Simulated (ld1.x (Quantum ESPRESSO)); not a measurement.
# Pseudopotential generation for zinc: PAW, LDA (PW92)

Do these settings give a usable potential? It is generated, then checked for transferability, scattering, ghosts and hardness.

Method: ld1.x (Quantum ESPRESSO) 7.5, LDA (PW92), scalar-relativistic.

## 1. The atom and the settings

Typed settings, in words:

```
element                 : zinc (Zn, Z = 30)
type                    : PAW
frozen core             : [Ne]
valence charge          : 20
reference configuration : 3s2 3p6 3d10 4s2 4p0
partial waves           : 3s (bound): rcut 0.90, rcutus 1.00 bohr; 4s (bound): rcut 0.90, rcutus 1.00 bohr; 3p (bound): rcut 1.35, rcutus 1.50 bohr; 4p (bound, empty): rcut 1.35, rcutus 1.50 bohr; 3d (bound): rcut 1.30, rcutus 1.55 bohr; 3d channel at 0.55 Ry: rcut 1.30, rcutus 1.55 bohr
local potential         : all-electron potential smoothed inside 0.75 bohr (lloc = -1)
core correction         : Bessel-smoothed model core, default radius (core density twice the valence density)
augmentation charge     : PSQ, inside the norm-conserving radii
```

## 2. The generation run

Contents of Zn.in:

```
 &input
   title='Zn', zed=30., rel=1, dft='PW', iswitch=3,
   config='[Ar] 3d10 4s2 4p0',
   nld=3, rlderiv=1.70, eminld=-11.0, emaxld=5.0, deld=0.04
 /
 &inputp
   pseudotype=3, lpaw=.true., tm=.true., lloc=-1, rcloc=0.75,
   nlcc=.true., new_core_ps=.true.,
   which_augfun='PSQ', rmatch_augfun_nc=.true.,
   file_pseudopw='Zn.UPF', file_wfcaegen='ae.wfc', file_wfcncgen='nc.wfc', file_beta='beta', file_chi='chi', file_wfcusgen='us.wfc'
 /
6
3S  1  0   2.00   0.00  0.90  1.00  0.0
4S  2  0   2.00   0.00  0.90  1.00  0.0
3P  2  1   6.00   0.00  1.35  1.50  0.0
4P  3  1   0.00   0.00  1.35  1.50  0.0
3D  3  2  10.00   0.00  1.30  1.55  0.0
3D  3  2   0.00   0.55  1.30  1.55  0.0
 &test
   configts(1)='3s2 3p6 3d10 4s2 4p0'
 /
```

On the command line:

```sh
$ ld1.x < Zn.in > Zn.out
```

The output, Zn.out (without the banner and most projector matrices):

```text
     Program LD1 v.7.5
     --------------------------- All-electron run ----------------------------

     Zn
     scalar relativistic calculation

     atomic number is 30.00
     dft =PW   lsd =0 sic =0 latt =0  beta=0.20 tr2=1.0E-14
     Exchange-correlation= PW
                           (   1   4   0   0   0   0   0)
     mesh =1201 r(mesh) =  99.36527 a.u. xmin = -7.00 dx = 0.01250
     1 Ry =  13.60569312 eV, c = 137.03599908

     n l     nl                  e(Ry)          e(Ha)          e(eV)
     1 0     1S 1( 2.00)      -698.7668      -349.3834     -9507.2061
     2 0     2S 1( 2.00)       -84.9771       -42.4885     -1156.1722
     2 1     2P 1( 6.00)       -73.7524       -36.8762     -1003.4524
     3 0     3S 1( 2.00)        -9.4539        -4.7270      -128.6270
     3 1     3P 1( 6.00)        -6.1197        -3.0599       -83.2634
     3 2     3D 1(10.00)        -0.7662        -0.3831       -10.4246
     4 0     4S 1( 2.00)        -0.4571        -0.2286        -6.2195
     4 1     4P 1( 0.00)        -0.0904        -0.0452        -1.2296

     final scf error:  5.8E-15 reached in  34 iterations

     Etot =   -3586.640087 Ry,   -1793.320044 Ha,  -48798.724372 eV

     Ekin =    3642.273398 Ry,    1821.136699 Ha,   49555.654122 eV
     Encl =   -8648.411760 Ry,   -4324.205880 Ha, -117667.636403 eV
     Eh   =    1557.030336 Ry,     778.515168 Ha,   21184.476938 eV
     Exc  =    -137.532062 Ry,     -68.766031 Ha,   -1871.219029 eV

     normalization and overlap integrals

     s(1S/1S) =  1.000000  <r> =   0.0504  <r2> =    0.0034  r(max) =   0.0329
     s(2S/2S) =  1.000000  <r> =   0.2266  <r2> =    0.0606  r(max) =   0.1894
     s(2P/2P) =  1.000000  <r> =   0.1985  <r2> =    0.0483  r(max) =   0.1513
     s(3S/3S) =  1.000000  <r> =   0.6823  <r2> =    0.5385  r(max) =   0.5908
     s(3P/3P) =  1.000000  <r> =   0.7141  <r2> =    0.6034  r(max) =   0.5908
     s(3D/3D) =  1.000000  <r> =   0.9119  <r2> =    1.1331  r(max) =   0.5620
     s(4S/4S) =  1.000000  <r> =   2.6304  <r2> =    8.1232  r(max) =   2.0882
     s(4P/4P) =  1.000000  <r> =   4.1512  <r2> =   21.1518  r(max) =   3.0383

     ------------------------ End of All-electron run ------------------------

     --------------------- Generating PAW atomic setup --------------------

      Generating local potential from pseudized AE potential:
      Matching radius rcloc =   0.7500

      Local pseudo, rcloc= 0.759 Estimated cut-off energy=    43.08 Ry

      Computing core charge for nlcc:

       r > 0.31 : true rho core
      Core charge pseudized with two Bessel functions
      Integrated core pseudo-charge :   7.67
      Wfc-us  3S rcutus= 0.999  Estimated cut-off energy=    52.57 Ry
      Wfc-us  4S rcutus= 0.999  Estimated cut-off energy=   102.00 Ry
      Wfc-us  3P rcutus= 1.490  Estimated cut-off energy=    39.28 Ry
      Wfc-us  4P rcutus= 1.490  Estimated cut-off energy=    74.51 Ry
      Wfc-us  3D rcutus= 1.566  Estimated cut-off energy=    47.89 Ry
      Wfc-us  3D rcutus= 1.566  Estimated cut-off energy=    83.05 Ry

     Required augmentation: PSQ   radius:    1.550000

     Q pseudized with Bessel functions
     Expected ecutrho=     428.1510 due to l1=  0   l2=  2

     Estimated PAW energy = -544.408046 Ryd

     The PAW screened D coefficients
    22.19961     6.61531     0.00000     0.00000     0.00000     0.00000
     6.61531     1.90656     0.00000     0.00000     0.00000     0.00000
     0.00000     0.00000    -3.96181     1.40663     0.00000     0.00000
     0.00000     0.00000     1.40663     0.87162     0.00000     0.00000
     0.00000     0.00000     0.00000     0.00000    -1.29699    -0.53818
     0.00000     0.00000     0.00000     0.00000    -0.53818    -0.98029

     The PAW descreened D coefficients (US)
     4.54075     0.55618     0.00000     0.00000     0.00000     0.00000
     0.55618    -1.16396     0.00000     0.00000     0.00000     0.00000
     0.00000     0.00000    13.49910    -0.81067     0.00000     0.00000
     0.00000     0.00000    -0.81067    -3.90663     0.00000     0.00000
     0.00000     0.00000     0.00000     0.00000    13.42124     8.57498
     0.00000     0.00000     0.00000     0.00000     8.57498     3.87479

     ------------------- End of pseudopotential generation -------------------

     [... the all-electron block is printed once more ...]


     Computing logarithmic derivative in   1.69905
     Computing logarithmic derivative in   1.69905
     Computing the partial wave expansion
     R is outside the sphere for l=    0 j= 0.00
     R is outside the sphere for l=    0 j= 0.00
     R is outside the sphere for l=    1 j= 0.00
     R is outside the sphere for l=    1 j= 0.00
     R is outside the sphere for l=    2 j= 0.00
     R is outside the sphere for l=    2 j= 0.00

     ---------------------- Testing the pseudopotential ----------------------

     Zn
     scalar relativistic calculation

     atomic number is 30.00   valence charge is 20.00
     dft = SLA  PW   NOGX NOGC   lsd =0 sic =0 latt =0  beta=0.20 tr2=1.0E-14
     mesh =1201 r(mesh) =  99.36527 xmin = -7.00 dx = 0.01250

     n l     nl             e AE (Ry)        e PS (Ry)    De AE-PS (Ry)
     1 0     3S   1( 2.00)       -9.45391       -9.45382       -0.00009
     2 1     3P   1( 6.00)       -6.11975       -6.11967       -0.00008
     3 2     3D   1(10.00)       -0.76619       -0.76613       -0.00006
     2 0     4S   1( 2.00)       -0.45713       -0.45711       -0.00001
     3 1     4P   1( 0.00)       -0.09037       -0.09037       -0.00000

     eps = 5.3E-15  iter =  8

     Etot =   -3586.640087 Ry,   -1793.320044 Ha,  -48798.724372 eV
     Etotps =  -544.408007 Ry,    -272.204003 Ha,   -7407.048271 eV

     Ekin =     503.691656 Ry,     251.845828 Ha,    6853.074095 eV
     Encl =   -1313.184093 Ry,    -656.592046 Ha,  -17866.779779 eV
     Ehrt =     402.616912 Ry,     201.308456 Ha,    5477.882153 eV
     Ecxc =    -137.532482 Ry,     -68.766241 Ha,   -1871.224740 eV
     (Ecc =     -46.260900 Ry,     -23.130450 Ha,    -629.411613 eV)

     ---------------------- End of pseudopotential test ----------------------
```

Wall time 2.4 s (1 thread of Neoverse-V1, shared host). This counts the later configuration tests of the new file too.

All-electron and pseudo partial waves u(r) = r·R(r), from the program's wave files:

```csv
r (bohr),3s AE,3s PS,3d AE,3d PS
0.078,-0.1804,0.3885,0.0704,0.0011
0.155,-0.7258,0.7440,0.2923,0.0085
0.232,-0.3730,1.0473,0.5521,0.0273
0.310,0.2772,1.2824,0.7718,0.0617
0.388,0.8337,1.4344,0.9212,0.1130
0.465,1.1776,1.5015,1.0029,0.1789
0.542,1.3305,1.4930,1.0330,0.2564
0.620,1.3435,1.4210,1.0266,0.3416
0.698,1.2679,1.3036,0.9961,0.4266
0.775,1.1473,1.1623,0.9521,0.5038
0.852,1.0082,1.0130,0.9007,0.5684
0.930,0.8660,0.8665,0.8455,0.6164
1.008,0.7321,0.7321,0.7898,0.6443
1.085,0.6131,0.6131,0.7361,0.6520
1.162,0.5088,0.5088,0.6845,0.6420
1.240,0.4182,0.4182,0.6350,0.6174
1.318,0.3417,0.3417,0.5885,0.5832
1.395,0.2786,0.2786,0.5457,0.5448
1.472,0.2263,0.2263,0.5058,0.5058
1.550,0.1827,0.1827,0.4683,0.4683
1.628,0.1472,0.1472,0.4336,0.4336
1.705,0.1186,0.1186,0.4020,0.4020
1.782,0.0954,0.0954,0.3727,0.3727
1.860,0.0763,0.0763,0.3453,0.3453
1.938,0.0610,0.0610,0.3200,0.3200
2.015,0.0488,0.0488,0.2969,0.2969
```

[end of part 1 of 2]
